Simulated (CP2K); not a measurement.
# CH6FInOSi (SMILES [CH3][In]([F])[O][SiH3]) at GFN2-xTB

Aim: the energy difference between two shapes of CH6FInOSi at GFN2-xTB, from 2 runs. 

The calculation is run with CP2K 2026.2.

5 further runs of the same task are left out: 1 that didn't finish, 4 set aside as unsound or not needed.

### 1 The molecule

CH6FInOSi: 11 atoms, total charge 0, spin state singlet. SMILES: `[CH3][In]([F])[O][SiH3]`. The shape comes from GFN2-xTB, which is rough for such elements, and wasn't checked as a minimum. This is one conformer, not always the lowest.

Bond lengths: C1–In2 2.219 Å, In2–F3 1.968 Å, In2–O4 1.966 Å, O4–Si5 1.612 Å, C1–H6 1.084 Å, C1–H7 1.083 Å, C1–H8 1.084 Å, Si5–H9 1.473 Å, Si5–H10 1.462 Å, Si5–H11 1.474 Å. Some angles: C1–In2–F3 123.8°, C1–In2–O4 127.3°, F3–In2–O4 108.9°, In2–O4–Si5 138.4°, In2–C1–H6 107.4°, In2–C1–H7 106.5°, In2–C1–H8 107.5°, O4–Si5–H9 110.2°, O4–Si5–H10 103.0°, O4–Si5–H11 110.3°.

### 2 Energy and gradient at GFN2-xTB

The input, run.inp:

```
&GLOBAL
  PROJECT run
  RUN_TYPE ENERGY_FORCE
  PRINT_LEVEL MEDIUM
&END GLOBAL

&FORCE_EVAL
  METHOD QS
  &DFT
    &QS
      METHOD XTB
      EPS_DEFAULT 1.0E-10
      &XTB
        GFN_TYPE TBLITE
        &TBLITE
          METHOD GFN2
        &END TBLITE
        CHECK_ATOMIC_CHARGES F
      &END XTB
    &END QS
    &POISSON
      PERIODIC NONE
      POISSON_SOLVER ANALYTIC
    &END POISSON
    &SCF
      SCF_GUESS ATOMIC
      EPS_SCF 1.0E-06
      MAX_SCF 150
      ADDED_MOS 2
      &DIAGONALIZATION
        ALGORITHM STANDARD
      &END DIAGONALIZATION
      &MIXING
        METHOD DIRECT_P_MIXING
        ALPHA 0.4
      &END MIXING
    &END SCF
    &PRINT
      &MOMENTS
        PERIODIC F
        REFERENCE COM
        MAX_MOMENT 1
      &END MOMENTS
      &MO ON
        ENERGIES T
        OCCUPATION_NUMBERS T
        NDIGITS 6
        &EACH
          QS_SCF 0
        &END EACH
        ADD_LAST NUMERIC
      &END MO
      &HIRSHFELD OFF
      &END HIRSHFELD
    &END PRINT
  &END DFT
  &SUBSYS
    &CELL
      ABC 14.2 14.4 15
      PERIODIC NONE
    &END CELL
    &COORD
      C     -1.447350    -0.813680     1.591190
      In     0.619720    -0.836600     0.784020
      F      2.089750    -1.887010     1.565070
      O      1.293040     0.124440    -0.793030
      Si     0.771980     1.230630    -1.843870
      H     -2.123610    -0.923190     0.751410
      H     -1.516680    -1.643810     2.283060
      H     -1.591390     0.137060     2.091190
      H      0.449330     2.485300    -1.143360
      H      1.901230     1.371140    -2.761280
      H     -0.446020     0.755720    -2.524390
    &END COORD
    &TOPOLOGY
      &CENTER_COORDINATES
      &END CENTER_COORDINATES
    &END TOPOLOGY
  &END SUBSYS
  &PRINT
    &FORCES ON
    &END FORCES
  &END PRINT
&END FORCE_EVAL
```

Started as:

```sh
$ OMP_NUM_THREADS=1 cp2k.psmp run.inp > run.out
```

Log:

```text
CP2K| version string:                                       CP2K version 2026.2
[...]
 GLOBAL| Method name                                                        CP2K
[...]
 GLOBAL| Run type                                                   ENERGY_FORCE
[...]
                             - Atoms:                                         11
[...]
                             - Spherical basis functions:                     36
[...]
 Number of electrons:                                                         30
[...]
  *** SCF run converged in    18 steps ***
[...]
  Fermi energy:                                                -0.35312572996394
[...]
 TB_DIPOLE| Moment [Debye]         -5.34915973       1.26012003       0.64459025
 TB_DIPOLE| Derivative [a.u.]       0.00000000       0.00000000       0.00000000
[...]
 ENERGY| Total FORCE_EVAL ( QS ) energy [hartree]            -17.036037739766126
 FORCES| Atomic forces [hartree/bohr]
 FORCES|   Atom     x               y               z               |f|
 FORCES|      1 -1.42179670E-04 -6.21044135E-05  4.87560349E-05   1.62632001E-04
 FORCES|      2 -5.37227145E-05  3.95225784E-05  2.88974468E-05   7.26858080E-05
 FORCES|      3 -4.82004557E-05 -3.82283922E-05 -1.92765638E-06   6.15500590E-05
 FORCES|      4  1.18558439E-04  1.19222395E-04 -2.00998670E-04   2.62050660E-04
 FORCES|      5 -3.03624648E-05 -8.58771861E-05  4.59595383E-05   1.02024750E-04
 FORCES|      6  1.21349701E-04 -3.18943049E-05  1.23519330E-04   1.76068230E-04
 FORCES|      7 -3.73484346E-05  5.64650421E-05 -5.15557384E-05   8.50952449E-05
 FORCES|      8  2.91241939E-05 -3.58000163E-05 -1.07699617E-07   4.61505302E-05
 FORCES|      9 -2.39790575E-05  5.78860795E-05 -6.78295063E-08   6.26561889E-05
 FORCES|     10  5.41338523E-05  4.48152724E-06 -2.18968575E-07   5.43194808E-05
 FORCES|     11  1.26266110E-05 -2.36733095E-05  7.74421238E-06   2.79254313E-05
 FORCES| Sum     1.04113902E-16  1.53645000E-16  1.12865446E-16
 FORCES| Total atomic force                                       2.17221315E-16
[...]
```

Run time: 0.48 s. Hardware: 1 thread of Arm Neoverse N1, shared host; peak memory 0.14 GiB.

### 3 The distorted shape

The input, calc.inp:

```
&GLOBAL
   PROJECT_NAME calc
   RUN_TYPE ENERGY_FORCE
   PRINT_LEVEL MEDIUM
&END GLOBAL

&FORCE_EVAL
   METHOD QS
   &DFT
      &QS
         METHOD XTB
         EPS_DEFAULT 1.0E-10
         &XTB
            GFN_TYPE TBLITE
            &TBLITE
               METHOD GFN2
            &END TBLITE
            CHECK_ATOMIC_CHARGES F
         &END XTB
      &END QS
      &POISSON
         PERIODIC NONE
         POISSON_SOLVER ANALYTIC
      &END POISSON
      &SCF
         SCF_GUESS ATOMIC
         EPS_SCF 1.0E-06
         MAX_SCF 150
         ADDED_MOS 2
         &DIAGONALIZATION
            ALGORITHM STANDARD
         &END DIAGONALIZATION
         &MIXING
            METHOD DIRECT_P_MIXING
            ALPHA 0.4
         &END MIXING
      &END SCF
      &PRINT
         &MOMENTS
            PERIODIC F
            REFERENCE COM
            MAX_MOMENT 1
         &END MOMENTS
         &MO ON
            ENERGIES T
            OCCUPATION_NUMBERS T
            NDIGITS 6
            &EACH
               QS_SCF 0
            &END EACH
            ADD_LAST NUMERIC
         &END MO
         &HIRSHFELD OFF
         &END HIRSHFELD
      &END PRINT
   &END DFT
   &SUBSYS
      &CELL
         ABC 14.3 14.4 15
         PERIODIC NONE
      &END CELL
      &COORD
         C     -1.451200    -0.861114     1.572674
         In     0.705650    -0.812313     0.718263
         F      2.112431    -1.890958     1.533826
         O      1.348635     0.197333    -0.712163
         Si     0.718046     1.276851    -1.769988
         H     -2.146957    -0.909424     0.754906
         H     -1.500254    -1.692855     2.307164
         H     -1.556906    -0.022405     2.077486
         H      0.464305     2.485646    -1.196858
         H      1.921503     1.349909    -2.741748
         H     -0.541161     0.853147    -2.509672
      &END COORD
      &TOPOLOGY
         &CENTER_COORDINATES
         &END CENTER_COORDINATES
      &END TOPOLOGY
   &END SUBSYS
   &PRINT
      &FORCES ON
      &END FORCES
   &END PRINT
&END FORCE_EVAL
```

Started as:

```sh
$ OMP_NUM_THREADS=1 cp2k.psmp -i calc.inp > calc.out 2>&1
```

Log:

```text
CP2K| version string:                                       CP2K version 2026.2
[...]
 GLOBAL| Method name                                                        CP2K
[...]
 GLOBAL| Run type                                                   ENERGY_FORCE
[...]
                             - Atoms:                                         11
[...]
                             - Spherical basis functions:                     36
[...]
 Number of electrons:                                                         30
[...]
  *** SCF run converged in    18 steps ***
[...]
  Fermi energy:                                                -0.35190027376641
[...]
 TB_DIPOLE| Moment [Debye]         -5.15997651       1.76895215       0.13058394
 TB_DIPOLE| Derivative [a.u.]       0.00000000       0.00000000       0.00000000
[...]
 ENERGY| Total FORCE_EVAL ( QS ) energy [hartree]            -17.014496475770205
 FORCES| Atomic forces [hartree/bohr]
 FORCES|   Atom     x               y               z               |f|
 FORCES|      1  2.22572222E-02 -7.36238308E-02 -2.60754636E-02   8.12144212E-02
 FORCES|      2 -2.54104118E-02 -1.34878758E-02  2.36978563E-02   3.72719763E-02
 FORCES|      3  3.06502764E-03 -1.33487797E-03  5.58363175E-04   3.38940452E-03
 FORCES|      4 -2.51431707E-03  2.00779954E-02 -2.44838966E-02   3.17633261E-02
 FORCES|      5  2.78464602E-02 -5.28773093E-02 -3.99790912E-02   7.19010634E-02
 FORCES|      6 -2.02319254E-03 -6.53148366E-03 -3.93729142E-03   7.89023768E-03
 FORCES|      7  7.83992570E-04  5.02998706E-03 -1.70478070E-02   1.77916592E-02
 FORCES|      8 -6.92284938E-03  7.68895596E-02  4.13522235E-02   8.75781743E-02
 FORCES|      9 -1.03038060E-02  4.71472547E-02  2.60259781E-02   5.48304986E-02
 FORCES|     10 -1.73534638E-02 -6.40839670E-04  1.14677605E-02   2.08101636E-02
 FORCES|     11  1.05753379E-02 -6.48579610E-04  8.42136815E-03   1.35343219E-02
 FORCES| Sum    -7.28583860E-17 -1.88651178E-17  2.60208521E-17
 FORCES| Total atomic force                                       7.96324169E-17
[...]
```

It took 0.49 s on 1 thread of Arm Neoverse N1, shared host; peak memory 0.14 GiB.

### 4 Results

Level: GFN2-xTB.

| quantity | value |
| --- | --- |
| first shape: total energy | -17.03604 Eh |
| first shape: dipole moment (from atomic charges alone) | 5.53 D |
| first shape: HOMO energy | -11.08 eV |
| first shape: LUMO energy | -8.71 eV |
| first shape: HOMO–LUMO gap | 2.37 eV |
| first shape: largest force on an atom | 0.013 eV/Å |
| distorted shape: total energy | -17.01450 Eh |
| distorted shape: dipole moment (from atomic charges alone) | 5.46 D |
| distorted shape: HOMO energy | -11.11 eV |
| distorted shape: LUMO energy | -8.68 eV |
| distorted shape: HOMO–LUMO gap | 2.43 eV |
| distorted shape: largest force on an atom | 4.503 eV/Å |
| energy change with the atoms displaced | 0.586 eV |

With the atoms displaced the energy rises by 0.59 eV (56.6 kJ/mol). The dipole (first shape) comes from point charges on the atoms alone, without atomic dipoles, so it is partial. The dipole (distorted shape) comes from point charges on the atoms alone, without atomic dipoles, so it is partial.
